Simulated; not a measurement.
# MgCl3: a trial structure relaxed, part 2 of 3

The task: take a trial cell of MgCl3 to zero force and stress.

DFT PBE, scalar-relativistic, plane waves, PAW. Earlier steps stand in the parts before.

## (3) Rough relaxation on the coarse mesh

input.yaml

```yaml
crystal:
  lattice:
    - [-4.62289727, 4.62289727, 2.52358614]
    - [4.62289727, -4.62289727, 2.52358614]
    - [4.62289727, 4.62289727, -2.52358614]
  atoms:
    - { symbol: Mg, position: [0.0, 0.0, 0.0] }
    - { symbol: Mg, position: [0.25, 0.75, 0.5] }
    - { symbol: Cl, position: [0.5, 0.5, 0.0] }
    - { symbol: Cl, position: [0.70052039, 0.94294189, 0.7575785] }
    - { symbol: Cl, position: [0.18536339, 0.94294189, 0.2424215] }
    - { symbol: Cl, position: [0.05705811, 0.29947961, 0.2424215] }
    - { symbol: Cl, position: [0.05705811, 0.81463661, 0.7575785] }
    - { symbol: Cl, position: [0.75, 0.25, 0.5] }
basis:
  ecutwfc: 420
kpoints:
  mp_grid: { grid: [4, 4, 4] }
hamiltonian:
  xc: pbe
scf:
  occupations: { method: gaussian, width: 0.1 }
  lower_state_search: "off"
output:
  forces: true
  stress: true
  eigenvalues: true
relax:
  adjacent_minimum: "off"
  f_tol: 0.04
  max_steps: 70
  cell: { stress_tol: 0.4 }
```

Launch:

```bash
dft run input.yaml --threads 1 --pin off --max-ram 2560MiB --backend cpu --events-out ev --progress --plain --runs-dir out
```

Standard output:

```text
Warning: RAYON_NUM_THREADS=1 ignored (pool sized by the plan → 1); use --threads N
Engine: dft, aarch64-unknown-linux-gnu
Pseudopotentials: kind: paw
Pseudopotential: Mg, paw, valence charge 10, recommended cutoff 420 eV (normal), Mg.paw
Pseudopotential: Cl, paw, valence charge 7, recommended cutoff 420 eV (normal), Cl.paw
Functional definition: PBE
  parameter kappa = 0.804
  parameter beta = 0.06672455060314922
  exchange = pbe_x(kappa = kappa, mu = beta*pi^2/3)
  correlation = pbe_c(beta = beta)
Crystal: 8 atoms, lattice volume = 215.728 Å³
Basis set: ecut = 420 eV, 4253 PW (Γ), exchange–correlation on 96×96×96 points (8 copies of the dense FFT grid, shifted against one another)
Bands: 39, of which v1, the nominal top of the filled ones, is band 31 counted from 1 (30 counted from 0)
Symmetry: 8 space group operations
Space group: I-4m2 (ITA 119), of the structure as read, at distance tolerance 6.0e-5 Å
k-points: 13 of 64 (time reversal used)
Non-local potential: Mg, projectors of the file, l = 0: 3, l = 1: 2, l = 2: 1
Non-local potential: Cl, projectors of the file, l = 0: 2, l = 1: 2, l = 2: 2
PAW form: soft (Blöchl's): semilocal exchange-correlation on the pseudo side does not see the compensation charge
PAW one-centre angular grid: Mg, 110 points (default); XC on 64 Gauss nodes
PAW one-centre angular grid: Cl, 110 points (default); XC on 64 Gauss nodes
Initial density: superposition of atomic densities (neutral atoms: chi_scale 0, normalization atom), corrected by the library's trained network
Initial wavefunctions: pseudopotential atomic-orbital guess
Functional: x = pbe(κ = 0.804, μ = 0.2195149727645171), c = pbe(β = 0.06672455060314922)
SCF iter   1: F=—  HF=-10332.055033 eV  |F-HF|=—  |Δ(HF+E_count)|=         —  Δρ=3.79e-3  dr2=4.89e-2  ethr=1.77e-3  ⟨swp⟩=8.7  Hψ=2458  notcnv=0  defer=17
preconditioner: auto → LDOS  [metal: Δε(μ)=0.042 eV  Ē_g=11.501 eV  σ=0.100 eV  W_gap=0.23  n_scr=44 (ndim 8)  ℏωp=17.1 eV  f_vac=0.190  D(μ)=13.52/eV (n_scr^D=142)  β→1.0]
SCF iter   2: F=—  HF=-10332.052173 eV  |F-HF|=—  |Δ(HF+E_count)|=   2.86e-3  Δρ=2.21e-3  dr2=3.51e-2  ethr=7.89e-5  ⟨swp⟩=2.6  Hψ=867  notcnv=0  defer=28
SCF iter   3: F=—  HF=-10332.050357 eV  |F-HF|=—  |Δ(HF+E_count)|=   1.82e-3  Δρ=1.86e-3  dr2=2.11e-2  ethr=5.66e-5  ⟨swp⟩=1.0  Hψ=476  notcnv=0  defer=28
SCF iter   4: F=—  HF=-10332.048653 eV  |F-HF|=—  |Δ(HF+E_count)|=   1.70e-3  Δρ=1.24e-3  dr2=7.73e-3  ethr=3.40e-5  ⟨swp⟩=1.6  Hψ=617  notcnv=0  defer=28
SCF iter   5: F=—  HF=-10332.047480 eV  |F-HF|=—  |Δ(HF+E_count)|=   1.17e-3  Δρ=4.92e-4  dr2=1.10e-3  ethr=1.25e-5  ⟨swp⟩=2.4  Hψ=658  notcnv=0  defer=28
SCF iter   6: F=—  HF=-10332.047418 eV  |F-HF|=—  |Δ(HF+E_count)|=   6.18e-5  Δρ=3.41e-4  dr2=5.53e-4  ethr=1.77e-6  ⟨swp⟩=1.0  Hψ=476  notcnv=0  defer=28
SCF iter   7: F=—  HF=-10332.047314 eV  |F-HF|=—  |Δ(HF+E_count)|=   1.04e-4  Δρ=1.70e-4  dr2=1.44e-4  ethr=8.92e-7  ⟨swp⟩=1.0  Hψ=476  notcnv=0  defer=28
SCF iter   8: F=—  HF=-10332.047276 eV  |F-HF|=—  |Δ(HF+E_count)|=   3.86e-5  Δρ=5.08e-5  dr2=6.98e-6  ethr=2.32e-7  ⟨swp⟩=2.5  Hψ=705  notcnv=0  defer=28
SCF iter   9: F=—  HF=-10332.047156 eV  |F-HF|=—  |Δ(HF+E_count)|=   1.20e-4  Δρ=1.53e-5  dr2=5.06e-7  ethr=1.13e-8  ⟨swp⟩=2.0  Hψ=731  notcnv=0  defer=28
SCF iter  10: F=-10332.047156 eV  HF=-10332.047156 eV  |F-HF|=4.62e-9  |Δ(HF+E_count)|=   6.04e-8  Δρ=3.44e-6  dr2=2.52e-8  ethr=1.61e-10  ⟨swp⟩=11.4  Hψ=2679  notcnv=0
SCF 1 converged in 10 iterations: F = -10332.047156 eV  dr2 = 2.52e-8
relax step   1: F+E_penalty+E_count = -10332.04715608 eV  Δ(F+E_penalty+E_count) = +0.000e0 eV  max|allowed force component| = 1.621e0 eV/Å  Δτ_max = 0.0000 Å  P = +4.366 GPa  Ω = 215.728 Å³  (10 SCF iters, dr2 threshold 1.00e-7 eV, accepted)
Crystal: 8 atoms, lattice volume = 228.062 Å³
Basis set: ecut = 420 eV, 4425 PW (Γ), exchange–correlation on 96×96×96 points (8 copies of the dense FFT grid, shifted against one another)
Initial density: handed on by an earlier stage of this run
Initial wavefunctions: those handed on with the density
iter 1 solved again at ethr=6.56e-4 eV; its pass at ethr=3.10e-3 eV (dr2=4.06e-1 eV) is discarded
SCF iter   1: F=—  HF=-10332.809104 eV  |F-HF|=—  |Δ(HF+E_count)|=         —  Δρ=7.54e-3  dr2=4.10e-1  ethr=6.56e-4  ⟨swp⟩=2.1  Hψ=2415  notcnv=0
preconditioner: auto → LDOS  [metal: Δε(μ)=0.005 eV  Ē_g=11.459 eV  σ=0.100 eV  W_gap=0.03  n_scr=44 (ndim 8)  ℏωp=16.7 eV  f_vac=0.211  D(μ)=13.23/eV (n_scr^D=126)  β→1.0]
SCF iter   2: F=—  HF=-10332.766638 eV  |F-HF|=—  |Δ(HF+E_count)|=   4.25e-2  Δρ=5.28e-3  dr2=1.73e-1  ethr=6.56e-4  ⟨swp⟩=2.8  Hψ=851  notcnv=0
SCF iter   3: F=—  HF=-10332.759009 eV  |F-HF|=—  |Δ(HF+E_count)|=   7.63e-3  Δρ=3.82e-3  dr2=1.15e-1  ethr=2.79e-4  ⟨swp⟩=2.0  Hψ=811  notcnv=0
SCF iter   4: F=—  HF=-10332.747540 eV  |F-HF|=—  |Δ(HF+E_count)|=   1.15e-2  Δρ=2.17e-3  dr2=2.96e-2  ethr=1.86e-4  ⟨swp⟩=2.5  Hψ=714  notcnv=0
SCF iter   5: F=—  HF=-10332.743749 eV  |F-HF|=—  |Δ(HF+E_count)|=   3.79e-3  Δρ=5.65e-4  dr2=1.38e-3  ethr=4.78e-5  ⟨swp⟩=1.0  Hψ=507  notcnv=0
SCF iter   6: F=—  HF=-10332.743769 eV  |F-HF|=—  |Δ(HF+E_count)|=   2.04e-5  Δρ=2.07e-4  dr2=1.62e-4  ethr=2.23e-6  ⟨swp⟩=2.2  Hψ=886  notcnv=0
SCF iter   7: F=—  HF=-10332.743670 eV  |F-HF|=—  |Δ(HF+E_count)|=   9.87e-5  Δρ=1.11e-4  dr2=6.24e-5  ethr=2.62e-7  ⟨swp⟩=2.1  Hψ=902  notcnv=0
SCF iter   8: F=—  HF=-10332.743665 eV  |F-HF|=—  |Δ(HF+E_count)|=   5.16e-6  Δρ=8.34e-5  dr2=3.52e-5  ethr=1.01e-7  ⟨swp⟩=1.0  Hψ=506  notcnv=0
SCF iter   9: F=—  HF=-10332.743659 eV  |F-HF|=—  |Δ(HF+E_count)|=   5.72e-6  Δρ=4.95e-5  dr2=1.03e-5  ethr=5.68e-8  ⟨swp⟩=1.0  Hψ=506  notcnv=0
SCF iter  10: F=-10332.743657 eV  HF=-10332.743657 eV  |F-HF|=2.66e-7  |Δ(HF+E_count)|=   2.39e-6  Δρ=1.38e-5  dr2=5.67e-7  ethr=1.29e-9  ⟨swp⟩=5.5  Hψ=2399  notcnv=0
SCF 2 converged in 10 iterations: F = -10332.743657 eV  dr2 = 5.67e-7
relax step   2: F+E_penalty+E_count = -10332.74365672 eV  Δ(F+E_penalty+E_count) = -6.965e-1 eV  max|allowed force component| = 6.977e-1 eV/Å  Δτ_max = 0.1557 Å  P = +1.535 GPa  Ω = 228.062 Å³  energy of the carried Pulay correction = -1.910e-4 eV  (10 SCF iters, dr2 threshold 8.00e-7 eV, accepted)
Crystal: 8 atoms, lattice volume = 242.143 Å³
Basis set: ecut = 420 eV, 4773 PW (Γ), exchange–correlation on 96×96×96 points (8 copies of the dense FFT grid, shifted against one another)
iter 1 solved again at ethr=5.49e-4 eV; its pass at ethr=3.10e-3 eV (dr2=3.41e-1 eV) is discarded
SCF iter   1: F=—  HF=-10333.015165 eV  |F-HF|=—  |Δ(HF+E_count)|=         —  Δρ=6.69e-3  dr2=3.43e-1  ethr=5.49e-4  ⟨swp⟩=2.3  Hψ=2415  notcnv=0
preconditioner: auto → LDOS  [metal: Δε(μ)=0.028 eV  Ē_g=11.248 eV  σ=0.100 eV  W_gap=0.16  n_scr=44 (ndim 8)  ℏωp=16.2 eV  f_vac=0.223  D(μ)=13.17/eV (n_scr^D=126)  β→1.0]
SCF iter   2: F=—  HF=-10332.977691 eV  |F-HF|=—  |Δ(HF+E_count)|=   3.75e-2  Δρ=4.68e-3  dr2=1.46e-1  ethr=5.49e-4  ⟨swp⟩=3.5  Hψ=895  notcnv=0
SCF iter   3: F=—  HF=-10332.969885 eV  |F-HF|=—  |Δ(HF+E_count)|=   7.81e-3  Δρ=3.29e-3  dr2=9.02e-2  ethr=2.35e-4  ⟨swp⟩=2.2  Hψ=822  notcnv=0  defer=5
SCF iter   4: F=—  HF=-10332.960500 eV  |F-HF|=—  |Δ(HF+E_count)|=   9.39e-3  Δρ=1.77e-3  dr2=2.08e-2  ethr=1.46e-4  ⟨swp⟩=2.2  Hψ=691  notcnv=0  defer=5
SCF iter   5: F=—  HF=-10332.957858 eV  |F-HF|=—  |Δ(HF+E_count)|=   2.64e-3  Δρ=3.70e-4  dr2=5.55e-4  ethr=3.36e-5  ⟨swp⟩=1.1  Hψ=543  notcnv=0  defer=5
SCF iter   6: F=—  HF=-10332.957876 eV  |F-HF|=—  |Δ(HF+E_count)|=   1.74e-5  Δρ=1.20e-4  dr2=4.24e-5  ethr=8.94e-7  ⟨swp⟩=2.2  Hψ=841  notcnv=0  defer=3
SCF iter   7: F=—  HF=-10332.957886 eV  |F-HF|=—  |Δ(HF+E_count)|=   9.85e-6  Δρ=3.40e-5  dr2=4.32e-6  ethr=6.83e-8  ⟨swp⟩=2.6  Hψ=923  notcnv=0  defer=3
SCF iter   8: F=—  HF=-10332.957886 eV  |F-HF|=—  |Δ(HF+E_count)|=   3.45e-7  Δρ=2.06e-5  dr2=2.05e-6  ethr=1.29e-9  ⟨swp⟩=9.2  Hψ=2423  notcnv=0
SCF iter   9: F=—  HF=-10332.957886 eV  |F-HF|=—  |Δ(HF+E_count)|=   1.40e-7  Δρ=1.54e-5  dr2=1.29e-6  ethr=3.31e-9  ⟨swp⟩=1.0  Hψ=495  notcnv=0
SCF iter  10: F=-10332.957885 eV  HF=-10332.957886 eV  |F-HF|=4.03e-7  |Δ(HF+E_count)|=   1.94e-7  Δρ=9.35e-6  dr2=4.65e-7  ethr=1.29e-9  ⟨swp⟩=3.1  Hψ=1603  notcnv=0
SCF 3 converged in 10 iterations: F = -10332.957885 eV  dr2 = 4.65e-7
relax step   3: F+E_penalty+E_count = -10332.95788523 eV  Δ(F+E_penalty+E_count) = -2.142e-1 eV  max|allowed force component| = 7.688e-2 eV/Å  Δτ_max = 0.1442 Å  P = -0.476 GPa  Ω = 242.143 Å³  energy of the carried Pulay correction = -3.964e-4 eV  (10 SCF iters, dr2 threshold 8.00e-7 eV, accepted)
Crystal: 8 atoms, lattice volume = 237.366 Å³
Basis set: ecut = 420 eV, 4645 PW (Γ), exchange–correlation on 96×96×96 points (8 copies of the dense FFT grid, shifted against one another)
iter 1 solved again at ethr=5.87e-5 eV; its pass at ethr=3.10e-3 eV (dr2=3.64e-2 eV) is discarded
SCF iter   1: F=—  HF=-10332.975950 eV  |F-HF|=—  |Δ(HF+E_count)|=         —  Δρ=2.30e-3  dr2=3.65e-2  ethr=5.87e-5  ⟨swp⟩=2.0  Hψ=2456  notcnv=0
preconditioner: auto → LDOS  [metal: Δε(μ)=0.028 eV  Ē_g=11.307 eV  σ=0.100 eV  W_gap=0.15  n_scr=44 (ndim 8)  ℏωp=16.3 eV  f_vac=0.212  D(μ)=12.58/eV (n_scr^D=126)  β→1.0]
SCF iter   2: F=—  HF=-10332.972252 eV  |F-HF|=—  |Δ(HF+E_count)|=   3.70e-3  Δρ=1.53e-3  dr2=1.72e-2  ethr=5.87e-5  ⟨swp⟩=2.0  Hψ=557  notcnv=0
SCF iter   3: F=—  HF=-10332.971352 eV  |F-HF|=—  |Δ(HF+E_count)|=   9.00e-4  Δρ=1.03e-3  dr2=8.22e-3  ethr=2.77e-5  ⟨swp⟩=1.0  Hψ=507  notcnv=0
SCF iter   4: F=—  HF=-10332.970533 eV  |F-HF|=—  |Δ(HF+E_count)|=   8.19e-4  Δρ=5.02e-4  dr2=1.31e-3  ethr=1.33e-5  ⟨swp⟩=2.0  Hψ=887  notcnv=0
SCF iter   5: F=—  HF=-10332.970315 eV  |F-HF|=—  |Δ(HF+E_count)|=   2.17e-4  Δρ=1.35e-4  dr2=8.72e-5  ethr=2.11e-6  ⟨swp⟩=2.0  Hψ=662  notcnv=0
SCF iter   6: F=—  HF=-10332.970280 eV  |F-HF|=—  |Δ(HF+E_count)|=   3.59e-5  Δρ=7.59e-5  dr2=2.78e-5  ethr=1.41e-7  ⟨swp⟩=2.0  Hψ=653  notcnv=0
SCF iter   7: F=—  HF=-10332.970279 eV  |F-HF|=—  |Δ(HF+E_count)|=   7.26e-7  Δρ=5.24e-5  dr2=1.50e-5  ethr=4.49e-8  ⟨swp⟩=1.0  Hψ=507  notcnv=0
SCF iter   8: F=—  HF=-10332.970277 eV  |F-HF|=—  |Δ(HF+E_count)|=   2.13e-6  Δρ=3.28e-5  dr2=5.23e-6  ethr=2.42e-8  ⟨swp⟩=1.0  Hψ=507  notcnv=0
SCF iter   9: F=—  HF=-10332.970276 eV  |F-HF|=—  |Δ(HF+E_count)|=   1.08e-6  Δρ=1.25e-5  dr2=6.10e-7  ethr=8.43e-9  ⟨swp⟩=2.8  Hψ=722  notcnv=0
SCF iter  10: F=-10332.970276 eV  HF=-10332.970276 eV  |F-HF|=1.43e-8  |Δ(HF+E_count)|=   9.06e-8  Δρ=2.73e-6  dr2=2.87e-8  ethr=9.40e-10  ⟨swp⟩=7.2  Hψ=2216  notcnv=0
SCF 4 converged in 10 iterations: F = -10332.970276 eV  dr2 = 2.87e-8
relax step   4: F+E_penalty+E_count = -10332.97027560 eV  Δ(F+E_penalty+E_count) = -1.239e-2 eV  max|allowed force component| = 4.457e-3 eV/Å  Δτ_max = 0.0454 Å  P = +0.067 GPa  Ω = 237.366 Å³  energy of the carried Pulay correction = -3.282e-4 eV  (10 SCF iters, dr2 threshold 5.83e-7 eV, accepted)
Basis set: ecut = 420 eV, 4645 PW (Γ), exchange–correlation on 100×100×100 points (8 copies of the dense FFT grid, shifted against one another)
Initial wavefunctions: pseudopotential atomic-orbital guess (no wavefunctions were taken with the density)
iter 1 solved again at ethr=2.05e-7 eV; its pass at ethr=3.10e-3 eV (dr2=1.27e-4 eV) is discarded
SCF iter   1: F=—  HF=-10332.970526 eV  |F-HF|=—  |Δ(HF+E_count)|=         —  Δρ=6.65e-5  dr2=8.29e-7  ethr=2.05e-7  ⟨swp⟩=3.0  Hψ=3767  notcnv=0
preconditioner: auto → LDOS  [metal: Δε(μ)=0.009 eV  Ē_g=11.334 eV  σ=0.100 eV  W_gap=0.05  n_scr=44 (ndim 8)  ℏωp=16.3 eV  f_vac=0.213  D(μ)=12.68/eV (n_scr^D=126)  β→1.0]
SCF iter   2: F=—  HF=-10332.970929 eV  |F-HF|=—  |Δ(HF+E_count)|=   4.04e-4  Δρ=3.52e-6  dr2=2.64e-8  ethr=1.34e-9  ⟨swp⟩=2.0  Hψ=818  notcnv=0
SCF iter   3: F=—  HF=-10332.970929 eV  |F-HF|=—  |Δ(HF+E_count)|=   6.29e-9  Δρ=1.65e-6  dr2=1.18e-8  ethr=8.26e-12  ⟨swp⟩=10.0  Hψ=2537  notcnv=0
SCF iter   4: F=—  HF=-10332.970929 eV  |F-HF|=—  |Δ(HF+E_count)|=   1.52e-9  Δρ=1.06e-6  dr2=5.56e-9  ethr=1.91e-11  ⟨swp⟩=2.0  Hψ=694  notcnv=0
SCF iter   5: F=-10332.970929 eV  HF=-10332.970929 eV  |F-HF|=2.42e-9  |Δ(HF+E_count)|=   1.36e-9  Δρ=8.28e-7  dr2=3.90e-9  ethr=8.26e-12  ⟨swp⟩=3.6  Hψ=1284  notcnv=0
SCF 5 converged in 5 iterations: F = -10332.970929 eV  dr2 = 3.90e-9
relax step   5: F+E_penalty+E_count = -10332.97092921 eV  Δ(F+E_penalty+E_count) = -6.536e-4 eV  max|allowed force component| = 4.472e-3 eV/Å  Δτ_max = 0.0000 Å  P = +0.073 GPa  Ω = 237.366 Å³  stress off target by 1.01e-1 GPa  SCF on the basis re-selected at this cell (its energy is not comparable with the rows above)  (5 SCF iters)
basis re-selected at this cell: Δ(F+E_penalty+E_count) = -6.536e-4 eV, ΔP = +0.006 GPa vs the last step (what re-selecting the basis moved, of the pressure what is left beyond the Pulay correction that the steps carried, after the strain that the cell walked since its last selection, with what the two solves' SCF thresholds leave and, on support functions, any second-order correction that the steps lacked; it is no measure of the basis error at this ecutwfc). The dense FFT grid was sized anew with the basis: this SCF ran on 50×50×50 points, the steps before it on 48×48×48, so part of this shift can come from that change (see relax.cell in the input reference). This SCF's stress stands 1.01e-1 GPa from its target on what of the cell is left free (relax.cell.stress_tol is 4.00e-1 GPa) and its largest allowed force component is 4.47e-3 eV/Å (relax.f_tol is 4.00e-2 eV/Å): within both
SCF converged after 5 iterations
Free energy (F): -10332.970929 eV
Harris-Foulkes:  -10332.970929 eV  (|F-HF|=2.42e-9)
Internal energy: -10332.907524 eV  (E = F + TS)
E sigma→0 (E₀):  -10332.939227 eV
Entropy (-TS):   -0.063405 eV (-7.926 meV/atom)
Fermi energy:    0.030506 eV
--- Per-component energies (eV) ---
  E_band       = -1008.545515
  E_kinetic    = 1115.331556
  E_local      = -5995.312041  (includes V_loc(G=0)·N_el)
  E_nonlocal   = 361.409141
  E_hartree    = 2175.700670
  E_xc         = -697.499056
  E_vxc        = -802.393082  (∫ρ·V_xc dr)
  E_paw        = -4541.089143  (= ΣΔE_a)
  E_vpaw       = -38.983065  (= ΣTr[D̂ρ^β])
  E_aug_tail   = 0.000539  (compensation charges beyond the density's cutoff)
  E_ewald      = -2751.449191
  E_smearing   = -0.063405  (= −TS)
  E_closure    = -0.000000  (closes the sum)
  Σ components = -10332.970929   (vs F -10332.970929, Δ=0.00e0)
--- Forces (eV/Å), atoms counted from 1 ---
  atom   1  Mg     0.00000000     0.00000000     0.00000000
  atom   2  Mg    -0.00000000    -0.00000000    -0.00000000
  atom   3  Cl    -0.00000000    -0.00000000     0.00000000
  atom   4  Cl     0.00000000     0.00165175    -0.00447151
  atom   5  Cl     0.00000000    -0.00165175    -0.00447151
  atom   6  Cl    -0.00165175     0.00000000     0.00447151
  atom   7  Cl     0.00165175     0.00000000     0.00447151
  atom   8  Cl     0.00000000     0.00000000     0.00000000
  max |Σ_I F_I| component: 1.73e-18 eV/Å
--- Stress (GPa, compression-positive) ---
        0.058231       0.000000       0.000000
        0.000000       0.058231       0.000000
        0.000000       0.000000       0.101326
  P = ⅓ Tr σ = 0.0726 GPa (0.726 kbar)
--- Band table (eV; the first three rows and the last of 13) ---
  k-point 0: bands = ["-74.4222", "-74.4150", "-41.1826", "-41.1751", "-41.1737", "-41.1737", "-41.1666", "-41.1666", "-14.1096", "-13.6899", "-13.1852", "-13.1852", "-12.9977", "-12.9279", "-3.5761", "-3.5309", "-3.0576", "-3.0576", "-2.6822", "-1.7429", "-1.7429", "-1.7356", "-1.4885", "-1.4885", "-1.1515", "-0.8133", "-0.6340", "-0.6340", "-0.1831", "-0.1372", "0.0486", "0.0486", "4.0177", "6.6113", "7.2751", "7.2751", "8.0175", "8.5764", "8.9591"]
  k-point 1: bands = ["-74.4222", "-74.4150", "-41.1826", "-41.1751", "-41.1737", "-41.1737", "-41.1666", "-41.1666", "-14.0615", "-13.7739", "-13.1588", "-13.1260", "-13.0263", "-12.9535", "-3.4877", "-3.4609", "-3.1814", "-3.0898", "-2.4715", "-1.7466", "-1.7286", "-1.6361", "-1.6232", "-1.4899", "-1.2337", "-0.9012", "-0.6744", "-0.5941", "-0.2602", "-0.1569", "-0.0716", "0.0071", "4.4775", "6.7514", "6.9256", "7.5973", "7.7780", "8.5449", "9.0947"]
  k-point 2: bands = ["-74.4222", "-74.4150", "-41.1826", "-41.1751", "-41.1737", "-41.1737", "-41.1666", "-41.1666", "-13.9419", "-13.9232", "-13.0940", "-13.0931", "-13.0266", "-13.0255", "-3.3705", "-3.3538", "-3.2351", "-3.2274", "-2.0405", "-2.0257", "-1.7399", "-1.7266", "-1.4177", "-1.4095", "-1.3296", "-1.3241", "-0.4635", "-0.4609", "-0.3693", "-0.3608", "-0.0900", "-0.0812", "5.5344", "5.5434", "7.6205", "7.6320", "8.2041", "8.2182", "8.8744"]
  k-point 12: bands = ["-74.4222", "-74.4150", "-41.1826", "-41.1751", "-41.1737", "-41.1737", "-41.1666", "-41.1666", "-13.9200", "-13.9008", "-13.1913", "-13.1913", "-12.9563", "-12.9539", "-3.3843", "-3.3588", "-2.9168", "-2.9168", "-2.2891", "-2.2780", "-1.7143", "-1.7143", "-1.6227", "-1.6227", "-0.9373", "-0.9313", "-0.7588", "-0.7588", "-0.5178", "-0.5157", "-0.0669", "-0.0669", "6.0312", "6.0395", "7.9752", "7.9752", "8.3146", "8.3299", "9.1481"]
--- Relaxed structure (4 steps of the walk, 4 accepted, 1 SCFs on fresh bases) ---
  F+E_penalty+E_count = -10332.97092921 eV   max|allowed force component| = 4.472e-3 eV/Å   (the final SCF, on the basis selected at the relaxed cell)
  cell:  # Å, volume = 237.3664 Å³
    - [-4.850063082874334, 4.850063082874334, 2.5226933198721415]
    - [4.850063082874334, -4.850063082874334, 2.5226933198721415]
    - [4.850063082874334, 4.850063082874334, -2.5226933198721415]
  atoms:
    - { symbol: Mg, position: [-1.1431191490865785e-39, -1.2081594101101412e-33, -1.2081605532292903e-33] }
    - { symbol: Mg, position: [0.24999999999999994, 0.75, 0.49999999999999994] }
    - { symbol: Cl, position: [0.5, 0.5, -4.0969716620885455e-34] }
    - { symbol: Cl, position: [0.6260046157877651, 0.8761544420860081, 0.7498501737017569] }
    - { symbol: Cl, position: [0.12630426838425135, 0.8761544420860081, 0.2501498262982431] }
    - { symbol: Cl, position: [0.12384555791399184, 0.3739953842122349, 0.25014982629824306] }
    - { symbol: Cl, position: [0.1238455579139918, 0.8736957316157486, 0.7498501737017569] }
    - { symbol: Cl, position: [0.75, 0.24999999999999994, 0.49999999999999994] }
```

Run time: 48 s. Hardware: 1 thread of Arm Neoverse V2, shared host; peak memory 0.43 GiB.

The steps of the relaxation:

```
step  E - E(step 1) (eV/cell)  largest force component (eV/Å)  pressure (GPa)  volume (Å³)
   1                   0.0000                          1.6214            4.37       215.73
   2                  -0.6965                          0.6977            1.54       228.06
   3                  -0.9107                          0.0769           -0.48       242.14
   4                  -0.9231                          0.0045            0.07       237.37
   5                  -0.9238                          0.0045            0.07       237.37
```

Step 1 is the start. Step 5 repeats the geometry before it on a plane-wave basis chosen anew for that cell, so its energy need not be comparable with the rows above.

Lengths and angles in the start's conventional setting:

|  | before | after | change |
| --- | --- | --- | --- |
| a (Å) | 9.246 | 9.700 | +4.9 % |
| b (Å) | 9.246 | 9.700 | +4.9 % |
| c (Å) | 5.047 | 5.045 | 0.0 % |
| volume (Å³/atom) | 26.97 | 29.67 | +10.0 % |
| shortest distance (Å) | 2.260 | 2.506 | +10.9 % |
| space group (0.01 Å) | I-4m2 | I-4m2 | same |

The run keeps the 8 symmetry operations of the start, so it could not have lowered the symmetry.

[end of part 2 of 3]
